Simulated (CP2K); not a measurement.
# InCl2F (SMILES [F][In]([Cl])[Cl]) at IPEA1-xTB

What is the vertical electron affinity of InCl2F at IPEA1-xTB? 

The results are computed with CP2K 2026.2.

### 1 The system as given

InCl2F: 4 atoms, total charge 0, spin state singlet. SMILES: `[F][In]([Cl])[Cl]`. The shape comes from GFN2-xTB, which is rough for such elements, and wasn't checked as a minimum.

Bond lengths: In1–Cl2 2.288 Å, In1–Cl3 2.288 Å, In1–F4 1.977 Å. Angles: Cl2–In1–Cl3 131.3°, Cl2–In1–F4 114.3°, Cl3–In1–F4 114.4°.

### 2 The energy at IPEA1-xTB

The input, qs.inp:

```
&FORCE_EVAL
    METHOD Quickstep
    &DFT
        CHARGE 0
        MULTIPLICITY 1
        &QS
            METHOD XTB
            EPS_DEFAULT 1.0E-10
            &XTB
                GFN_TYPE TBLITE
                &TBLITE
                    METHOD IPEA1
                &END
                CHECK_ATOMIC_CHARGES F
            &END
        &END
        ! isolated system
        &POISSON
            PERIODIC NONE
            POISSON_SOLVER ANALYTIC
        &END
        ! self-consistent field
        &SCF
            SCF_GUESS ATOMIC
            EPS_SCF 1.0E-07
            MAX_SCF 150
            ADDED_MOS 8
            &DIAGONALIZATION
                ALGORITHM STANDARD
            &END
            &MIXING
                METHOD DIRECT_P_MIXING
                ALPHA 0.4
            &END
            &SMEAR ON
                METHOD FERMI_DIRAC
                ELECTRONIC_TEMPERATURE [K] 300
            &END
        &END
        ! extra output
        &PRINT
            &MOMENTS
                PERIODIC F
                REFERENCE COM
                MAX_MOMENT 1
            &END
            &MO ON
                ENERGIES T
                OCCUPATION_NUMBERS T
                NDIGITS 6
                &EACH
                    QS_SCF 0
                &END
                ADD_LAST NUMERIC
            &END
            &HIRSHFELD OFF
            &END
        &END
    &END
    &SUBSYS
        ! box in angstrom
        &CELL
            ABC [angstrom] 11.6 11.6 8
            PERIODIC NONE
        &END
        &COORD
            UNIT bohr
            In     0.0215807     0.0369064     0.0080502
            Cl     4.3195171    -0.4413266     0.0247365
            Cl    -2.4558881     3.5809365    -0.0341662
            F     -1.8852097    -3.1765162     0.0013795
        &END
        &TOPOLOGY
            &CENTER_COORDINATES
            &END
        &END
    &END
&END

&GLOBAL
    PROJECT qs
    RUN_TYPE ENERGY
    PRINT_LEVEL MEDIUM
&END
```

Launch:

```sh
$ OMP_NUM_THREADS=1 cp2k.psmp -i qs.inp > qs.out 2>&1
```

Log:

```text
CP2K| version string:                                       CP2K version 2026.2
[...]
 GLOBAL| Method name                                                        CP2K
[...]
 GLOBAL| Run type                                                         ENERGY
[...]
                             - Atoms:                                          4
[...]
                             - Spherical basis functions:                     32
[...]
 Number of electrons:                                                         24
[...]
  *** SCF run converged in    14 steps ***
[...]
  Fermi energy:                                                -0.34949213586416
[...]
 TB_DIPOLE| Moment [Debye]          1.30863815       2.20655901       0.00702211
 TB_DIPOLE| Derivative [a.u.]       0.00000000       0.00000000       0.00000000
[...]
 ENERGY| Total FORCE_EVAL ( QS ) energy [hartree]            -15.763766545956035
[...]
```

Run time: 0.28 s. Hardware: 1 thread of Arm Neoverse V1, shared host.

### 3 The doublet anion, same level

The input, run.inp:

```
&GLOBAL
    PROJECT run
    RUN_TYPE ENERGY
    PRINT_LEVEL MEDIUM
&END GLOBAL

&FORCE_EVAL
    METHOD Quickstep
    &DFT
        CHARGE -1
        MULTIPLICITY 2
        LSD T
        &QS
            METHOD XTB
            EPS_DEFAULT 1.0E-10
            &XTB
                GFN_TYPE TBLITE
                &TBLITE
                    METHOD IPEA1
                &END TBLITE
                CHECK_ATOMIC_CHARGES F
            &END XTB
        &END QS
        &POISSON
            PERIODIC NONE
            POISSON_SOLVER ANALYTIC
        &END POISSON
        # SCF settings
        &SCF
            SCF_GUESS ATOMIC
            EPS_SCF 1.0E-07
            MAX_SCF 150
            ADDED_MOS 4
            &DIAGONALIZATION
                ALGORITHM STANDARD
            &END DIAGONALIZATION
            &MIXING
                METHOD DIRECT_P_MIXING
                ALPHA 0.4
            &END MIXING
        &END SCF
        # extra output
        &PRINT
            &MOMENTS
                PERIODIC F
                REFERENCE COM
                MAX_MOMENT 1
            &END MOMENTS
            &MO ON
                ENERGIES T
                OCCUPATION_NUMBERS T
                NDIGITS 6
                &EACH
                    QS_SCF 0
                &END EACH
                ADD_LAST NUMERIC
            &END MO
            &HIRSHFELD OFF
            &END HIRSHFELD
        &END PRINT
    &END DFT
    &SUBSYS
        # vacuum box
        &CELL
            ABC [angstrom] 11.6 11.6 8
            PERIODIC NONE
        &END CELL
        &COORD
            UNIT bohr
            In     0.0215807     0.0369064     0.0080502
            Cl     4.3195171    -0.4413266     0.0247365
            Cl    -2.4558881     3.5809365    -0.0341662
            F     -1.8852097    -3.1765162     0.0013795
        &END COORD
        &TOPOLOGY
            &CENTER_COORDINATES
            &END CENTER_COORDINATES
        &END TOPOLOGY
    &END SUBSYS
&END FORCE_EVAL
```

Launch:

```sh
$ OMP_NUM_THREADS=1 cp2k.psmp -i run.inp -o run.out
```

Log:

```text
CP2K| version string:                                       CP2K version 2026.2
[...]
 GLOBAL| Method name                                                        CP2K
[...]
 GLOBAL| Run type                                                         ENERGY
[...]
                             - Atoms:                                          4
[...]
                             - Spherical basis functions:                     32
[...]
 Number of electrons:                                                         13
[...]
  *** SCF run converged in    12 steps ***
[...]
  Fermi energy:                                                -0.13904699561861
[...]
 TB_DIPOLE| Moment [Debye]          1.25033748       2.10874314       0.01544126
 TB_DIPOLE| Derivative [a.u.]       0.00000000       0.00000000       0.00000000
[...]
 ENERGY| Total FORCE_EVAL ( QS ) energy [hartree]            -15.991932921119041
[...]
```

Wall time 0.3 s (1 thread of Arm Neoverse V1, shared host).

### 4 Summary of results

At IPEA1-xTB:

```
                                                 quantity         value
                             singlet InCl2F: total energy  -15.76377 Eh
singlet InCl2F: dipole moment (from atomic charges alone)        2.57 D
                              singlet InCl2F: HOMO energy     -13.94 eV
                              singlet InCl2F: LUMO energy      -8.61 eV
                            singlet InCl2F: HOMO–LUMO gap       5.33 eV
                              doublet anion: total energy  -15.99193 Eh
        doublet anion: HOMO energy (highest over α and β)      -3.90 eV
         doublet anion: LUMO energy (lowest over α and β)      -3.66 eV
        vertical electron affinity (to the doublet anion)      6.209 eV
```

At fixed nuclei the extra electron is bound by 6.21 eV (143 kcal/mol). A minimal valence basis can't be trusted even for the sign of an electron affinity. xTB total energies overstate such differences by several eV unless an empirical shift is taken off; none is applied here. The dipole (singlet InCl2F) comes from point charges on the atoms alone, without atomic dipoles, so it is partial.
